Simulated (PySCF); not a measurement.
# C₃H₇ClFSi+: electronic excitations at several levels of theory, part 2 of 2

PySCF 2.14.0. Atoms count from 0. The steps go on from the part before.

## Step 5: Excited states and response: LC-wPBE/def2-SVPD

The job: settings as JSON, then the geometry in Å.

```
{"job": {"kind": "uv", "xc": "LC-wPBE", "basis": "def2-SVPD", "ip": true}, "charge": 1, "multiplicity": 1}
C     -0.590882     1.737454     0.520997
Si    -0.044953     0.065616     0.013692
C      1.753958    -0.421469    -0.230674
F      1.779546    -1.716089    -0.661387
C     -1.229876    -1.217967    -0.582369
Cl    -0.986356    -1.579773     1.244057
H      0.036257     2.127070     1.337812
H     -0.488618     2.419458    -0.341377
H     -1.643812     1.736047     0.839684
H      2.220521     0.247090    -0.978960
H      2.326643    -0.311737     0.707759
H     -0.844376    -2.080672    -1.139860
H     -2.292523    -1.003614    -0.746814
```

With the program's defaults for keys left out, this is: TDDFT LC-wPBE/def2-SVPD, vertical, gas phase, core orbitals frozen in the response.

What it wrote:

```text
coarse grid: 11936 points
cycle   1  E = -966.8032162987  dE =  1.015e+00  |g| = 6.114e-01  |ddm| = 4.294e+00
cycle   2  E = -966.8438288141  dE = -4.061e-02  |g| = 5.758e-01  |ddm| = 1.444e+00
cycle   3  E = -966.9045444315  dE = -6.072e-02  |g| = 7.626e-02  |ddm| = 5.809e-01
cycle   4  E = -966.9055971610  dE = -1.053e-03  |g| = 2.772e-02  |ddm| = 1.255e-01
cycle   5  E = -966.9057941937  dE = -1.970e-04  |g| = 7.871e-03  |ddm| = 4.729e-02
cycle   6  E = -966.9058076498  dE = -1.346e-05  |g| = 1.896e-03  |ddm| = 1.388e-02
cycle   7  E = -966.9058091689  dE = -1.519e-06  |g| = 5.095e-04  |ddm| = 4.961e-03
final grid: 106504 points
cycle   8  E = -967.0591436411  dE = -2.906e-05  |g| = 8.973e-03  |ddm| = 5.571e-02
cycle   9  E = -967.0591425266  dE =  1.115e-06  |g| = 9.624e-03  |ddm| = 1.462e-02
cycle  10  E = -967.0591568332  dE = -1.431e-05  |g| = 5.072e-04  |ddm| = 6.587e-03
cycle  11  E = -967.0591568966  dE = -6.346e-08  |g| = 1.657e-04  |ddm| = 1.087e-03
cycle  12  E = -967.0591569080  dE = -1.134e-08  |g| = 5.020e-05  |ddm| = 3.971e-04
cycle  13  E = -967.0591569092  dE = -1.213e-09  |g| = 1.915e-05  |ddm| = 1.128e-04
cycle  14  E = -967.0591569095  dE = -2.683e-10  |g| = 5.520e-06  |ddm| = 6.727e-05
converged SCF energy = -967.0591569095

Static polarisability (au): isotropic 66.914, principal 60.826 66.879 73.038

Singlet excitations
state   eV       nm        f      main configurations
  1   6.8205    181.8   0.00108   H->L 0.87
  2   7.1159    174.2   0.01168   H-1->L+1 0.32, H-3->L+1 0.24, H-1->L 0.15
  3   7.2289    171.5   0.00442   H-2->L+1 0.28, H-3->L+1 0.27, H-1->L+1 0.15
  4   7.6572    161.9   0.06642   H-1->L 0.53, H-1->L+1 0.23
  5   8.0400    154.2   0.00927   H-3->L 0.47, H-2->L 0.28
  6   8.3000    149.4   0.00516   H->L+1 0.36, H->L+3 0.12, H-3->L+1 0.11
  7   8.5322    145.3   0.06499   H-2->L 0.27, H-4->L 0.14, H-3->L 0.13
  8   8.6910    142.7   0.03883   H-4->L 0.26, H->L+3 0.24, H-2->L 0.11
  9   8.7644    141.5   0.01167   H->L+3 0.36, H-4->L 0.21, H->L+1 0.15
 10   9.2620    133.9   0.00759   H-2->L+3 0.26, H-1->L+3 0.26, H-2->L+1 0.10

Triplet excitations (Tamm-Dancoff, eV): 6.1458 6.3422 6.4729 6.7964
Vertical ionisation energy (delta-SCF) = 16.4074 eV
Vertical electron affinity (delta-SCF) = 4.4317 eV
```

Wall time 4.6 min (1 thread, shared host).

Key values: HOMO -16.62 eV, LUMO -3.96 eV; lowest singlet 6.82 eV.

## Step 6: TDDFT and polarisability: PBE0/6-31G*

The job, as its differences from that of step 5:

```diff
@@ -1,2 +1,2 @@
-{"job": {"kind": "uv", "xc": "LC-wPBE", "basis": "def2-SVPD", "ip": true}, "charge": 1, "multiplicity": 1}
+{"job": {"kind": "uv", "xc": "PBE0", "basis": "6-31G*"}, "charge": 1, "multiplicity": 1}
 C     -0.590882     1.737454     0.520997
```

With the program's defaults for keys left out, this is: TDDFT PBE0/6-31G*, vertical, gas phase, core orbitals frozen in the response.

What it wrote:

```text
coarse grid: 11936 points
cycle   1  E = -967.2073250213  dE =  8.206e-01  |g| = 5.466e-01  |ddm| = 3.171e+00
cycle   2  E = -967.1682043914  dE =  3.912e-02  |g| = 7.398e-01  |ddm| = 1.134e+00
cycle   3  E = -967.2727511199  dE = -1.045e-01  |g| = 6.951e-02  |ddm| = 6.283e-01
cycle   4  E = -967.2735936660  dE = -8.425e-04  |g| = 2.672e-02  |ddm| = 7.641e-02
cycle   5  E = -967.2737701490  dE = -1.765e-04  |g| = 4.079e-03  |ddm| = 2.604e-02
cycle   6  E = -967.2737740615  dE = -3.913e-06  |g| = 1.476e-03  |ddm| = 5.494e-03
final grid: 106504 points
cycle   7  E = -967.2256971102  dE = -1.731e-05  |g| = 8.474e-03  |ddm| = 1.671e-02
cycle   8  E = -967.2256885067  dE =  8.603e-06  |g| = 1.078e-02  |ddm| = 1.459e-02
cycle   9  E = -967.2257144093  dE = -2.590e-05  |g| = 1.049e-03  |ddm| = 8.271e-03
cycle  10  E = -967.2257146636  dE = -2.544e-07  |g| = 1.197e-04  |ddm| = 1.133e-03
cycle  11  E = -967.2257146664  dE = -2.780e-09  |g| = 5.718e-05  |ddm| = 1.517e-04
cycle  12  E = -967.2257146673  dE = -8.479e-10  |g| = 1.456e-05  |ddm| = 6.247e-05
converged SCF energy = -967.2257146673

Static polarisability (au): isotropic 59.909, principal 54.316 58.535 66.875

Singlet excitations
state   eV       nm        f      main configurations
  1   6.0325    205.5   0.00097   H->L 0.97
  2   6.6844    185.5   0.00673   H->L+1 0.88
  3   6.8967    179.8   0.03935   H-1->L 0.68, H-1->L+1 0.09, H-2->L 0.09
  4   7.0352    176.2   0.00346   H-3->L 0.53, H-2->L 0.15, H-3->L+1 0.12
  5   7.1458    173.5   0.03031   H-3->L 0.24, H-1->L+1 0.22, H-1->L 0.20
  6   7.2651    170.7   0.02209   H-2->L 0.42, H-3->L+1 0.22, H-2->L+1 0.18
  7   7.3411    168.9   0.02403   H-3->L+1 0.53, H-3->L 0.18, H-2->L 0.13
  8   7.7285    160.4   0.00358   H-2->L+1 0.56, H-1->L+1 0.39
  9   8.0473    154.1   0.02141   H-4->L 0.87
 10   8.2828    149.7   0.02908   H->L+3 0.63, H->L+2 0.31

Triplet excitations (Tamm-Dancoff, eV): 5.6371 5.9303 6.2127 6.4057
```

It took 11 s on 1 thread, shared host.

In short: HOMO -13.63 eV, LUMO -6.18 eV; lowest singlet 6.03 eV.

## Step 7: TDDFT and polarisability: PBE0/def2-SVP

The job, as its differences from that of step 6:

```diff
@@ -1,2 +1,2 @@
-{"job": {"kind": "uv", "xc": "PBE0", "basis": "6-31G*"}, "charge": 1, "multiplicity": 1}
+{"job": {"kind": "uv", "xc": "PBE0", "basis": "def2-SVP"}, "charge": 1, "multiplicity": 1}
 C     -0.590882     1.737454     0.520997
```

Level: TDDFT PBE0/def2-SVP, vertical, gas phase, core orbitals frozen in the response.

What it wrote:

```text
coarse grid: 11936 points
cycle   1  E = -966.6968573355  dE =  7.722e-01  |g| = 5.375e-01  |ddm| = 3.526e+00
cycle   2  E = -966.6593497928  dE =  3.751e-02  |g| = 7.192e-01  |ddm| = 1.216e+00
cycle   3  E = -966.7599643859  dE = -1.006e-01  |g| = 7.032e-02  |ddm| = 6.872e-01
cycle   4  E = -966.7607930836  dE = -8.287e-04  |g| = 2.635e-02  |ddm| = 8.593e-02
cycle   5  E = -966.7609654923  dE = -1.724e-04  |g| = 4.497e-03  |ddm| = 2.961e-02
cycle   6  E = -966.7609700708  dE = -4.578e-06  |g| = 1.518e-03  |ddm| = 5.576e-03
final grid: 106504 points
cycle   7  E = -966.8711267212  dE = -1.867e-05  |g| = 7.872e-03  |ddm| = 1.987e-02
cycle   8  E = -966.8711198658  dE =  6.855e-06  |g| = 9.696e-03  |ddm| = 1.431e-02
cycle   9  E = -966.8711419243  dE = -2.206e-05  |g| = 1.057e-03  |ddm| = 8.247e-03
cycle  10  E = -966.8711421814  dE = -2.571e-07  |g| = 1.151e-04  |ddm| = 1.231e-03
cycle  11  E = -966.8711421841  dE = -2.756e-09  |g| = 5.443e-05  |ddm| = 1.610e-04
cycle  12  E = -966.8711421849  dE = -7.719e-10  |g| = 1.394e-05  |ddm| = 6.194e-05
converged SCF energy = -966.8711421849

Static polarisability (au): isotropic 60.062, principal 54.078 59.408 66.701

Singlet excitations
state   eV       nm        f      main configurations
  1   6.1609    201.2   0.00111   H->L 0.98
  2   6.8185    181.8   0.00627   H->L+1 0.85
  3   7.0109    176.8   0.03216   H-1->L 0.65, H-1->L+1 0.12, H-2->L+1 0.09
  4   7.1401    173.6   0.00474   H-3->L 0.58, H-3->L+1 0.15, H-1->L 0.09
  5   7.2573    170.8   0.03624   H-1->L+1 0.27, H-1->L 0.21, H-3->L 0.20
  6   7.3552    168.6   0.01080   H-2->L 0.44, H-3->L+1 0.33, H-2->L+1 0.09
  7   7.4244    167.0   0.02538   H-3->L+1 0.43, H-2->L 0.22, H-3->L 0.15
  8   7.8752    157.4   0.00402   H-2->L+1 0.61, H-1->L+1 0.36
  9   8.1396    152.3   0.02227   H-4->L 0.85
 10   8.3847    147.9   0.02946   H->L+3 0.92

Triplet excitations (Tamm-Dancoff, eV): 5.7518 6.0316 6.3092 6.4878
```

It took 14 s on 1 thread, shared host.

In short: HOMO -13.77 eV, LUMO -6.17 eV; lowest singlet 6.16 eV.

## Step 8: Ultraviolet spectrum: PBE0/def2-TZVP

The job, as its differences from that of step 7:

```diff
@@ -1,2 +1,2 @@
-{"job": {"kind": "uv", "xc": "PBE0", "basis": "def2-SVP"}, "charge": 1, "multiplicity": 1}
+{"job": {"kind": "uv", "xc": "PBE0", "basis": "def2-TZVP"}, "charge": 1, "multiplicity": 1}
 C     -0.590882     1.737454     0.520997
```

Method: TDDFT PBE0/def2-TZVP, vertical, gas phase, core orbitals frozen in the response.

What it wrote:

```text
coarse grid: 11936 points
cycle   1  E = -967.3339486324  dE =  7.926e-01  |g| = 5.477e-01  |ddm| = 2.656e+00
cycle   2  E = -967.2906478880  dE =  4.330e-02  |g| = 7.634e-01  |ddm| = 8.822e-01
cycle   3  E = -967.3930982615  dE = -1.025e-01  |g| = 8.627e-02  |ddm| = 4.745e-01
cycle   4  E = -967.3940732852  dE = -9.750e-04  |g| = 3.319e-02  |ddm| = 6.820e-02
cycle   5  E = -967.3943067648  dE = -2.335e-04  |g| = 5.840e-03  |ddm| = 2.599e-02
cycle   6  E = -967.3943140629  dE = -7.298e-06  |g| = 1.628e-03  |ddm| = 4.881e-03
final grid: 106504 points
cycle   7  E = -967.3899608147  dE = -5.600e-05  |g| = 7.726e-03  |ddm| = 3.768e-02
cycle   8  E = -967.3899558702  dE =  4.945e-06  |g| = 9.008e-03  |ddm| = 9.606e-03
cycle   9  E = -967.3899740141  dE = -1.814e-05  |g| = 1.278e-03  |ddm| = 5.526e-03
cycle  10  E = -967.3899742951  dE = -2.811e-07  |g| = 2.872e-04  |ddm| = 1.025e-03
cycle  11  E = -967.3899743118  dE = -1.670e-08  |g| = 7.636e-05  |ddm| = 2.274e-04
cycle  12  E = -967.3899743132  dE = -1.353e-09  |g| = 2.253e-05  |ddm| = 6.580e-05
cycle  13  E = -967.3899743133  dE = -1.144e-10  |g| = 4.996e-06  |ddm| = 2.011e-05
converged SCF energy = -967.3899743133

Static polarisability (au): isotropic 67.096, principal 60.219 66.972 74.097

Singlet excitations
state   eV       nm        f      main configurations
  1   6.2115    199.6   0.00108   H->L 0.95
  2   6.6564    186.3   0.00767   H->L+1 0.75, H-1->L+1 0.08
  3   6.8518    181.0   0.01638   H-1->L 0.48, H-1->L+1 0.28
  4   7.0316    176.3   0.00996   H-2->L 0.27, H-2->L+1 0.24, H-3->L 0.13
  5   7.1851    172.6   0.05548   H-1->L+1 0.48, H-1->L 0.26, H-2->L 0.10
  6   7.3039    169.8   0.00604   H-2->L+1 0.33, H-2->L 0.32, H-3->L+1 0.20
  7   7.4603    166.2   0.01720   H-3->L 0.70, H-2->L 0.21
  8   7.8720    157.5   0.00460   H-3->L+1 0.57, H-2->L+1 0.30, H-1->L+1 0.09
  9   8.0277    154.4   0.00820   H-4->L 0.87
 10   8.0971    153.1   0.02494   H->L+3 0.80, H->L+2 0.13

Triplet excitations (Tamm-Dancoff, eV): 5.7584 5.9024 6.1698 6.3654
```

It took 36 s on 1 thread, shared host.

In short: HOMO -13.77 eV, LUMO -6.12 eV; lowest singlet 6.21 eV.

## Step 9: Side by side: electronic excitations

Excitations and ground-state properties, with basis size and wall time:

| run | lowest singlet (eV) | brightest (eV) | f | gap (eV) | α (Å³) | functions | time |
| --- | --- | --- | --- | --- | --- | --- | --- |
| CAM-B3LYP/def2-SVPD | 6.52 | 7.38 | 0.056 | 10.16 | 10.13 | 190 | 3.2 min |
| wB97X-D/def2-SVPD | 6.51 | 7.36 | 0.057 | 11.35 | 10.08 | 190 | 3.1 min |
| LC-wPBE/def2-SVPD | 6.82 | 7.66 | 0.066 | 12.66 | 9.92 | 190 | 4.6 min |
| PBE0/6-31G* | 6.03 | 6.90 | 0.039 | 7.45 | 8.88 | 106 | 11 s |
| PBE0/def2-SVP | 6.16 | 7.26 | 0.036 | 7.60 | 8.90 | 127 | 14 s |
| PBE0/def2-TZVP | 6.21 | 7.19 | 0.055 | 7.65 | 9.94 | 240 | 36 s |

## Step 10: Summary of results

What follows sums up all 2 parts.

| quantity | value |
| --- | --- |
| point group | C1 |
| rotational constants (main isotopes) | 2.48, 2.07, 1.37 GHz |
| lowest singlet (CAM-B3LYP/def2-SVPD) | 6.52 eV (190 nm), f = 0.001 |
| brightest single state of those computed | state 4, 7.38 eV, f = 0.056 |
| lowest triplet | 6.00 eV |
| vertical ionisation energy (ΔSCF) | 16.24 eV |
| vertical electron affinity (ΔSCF) | 4.42 eV |
| range of the lowest singlet | 6.03 to 6.82 eV |

What this shows: Single values in the summary come from the first run of each kind that ended normally (CAM-B3LYP/def2-SVPD), which need not be the best level. Relaxing lowered the energy by 0.390 eV in 8 steps; the close pair that moved most is Si1–Cl5, from 2.675 to 2.260 Å. No frequency check was run at this level, so the end point may be a saddle. The structure rearranged or came apart on optimisation; the results belong to the end geometry, not to the formula as drawn. The first singlet state (HOMO→LUMO 0.91) lies at 6.52 eV and is weak; of the 10 states computed, the strongest absorption comes from state 4 at 7.38 eV (the last state computed is bright too, and its partners may lie past the list). The lowest triplet lies 0.52 eV below the lowest singlet (triplets in Tamm-Dancoff, singlets in full TDDFT). The orbital energy would give 15.31 eV for ionisation, ΔSCF gives 16.24 eV. The lowest singlet runs from 6.03 eV (PBE0/6-31G*) to 6.82 eV (LC-wPBE/def2-SVPD), while the orbital gap spans 7.45 to 12.66 eV. The lowest state need not be the same one in every run.
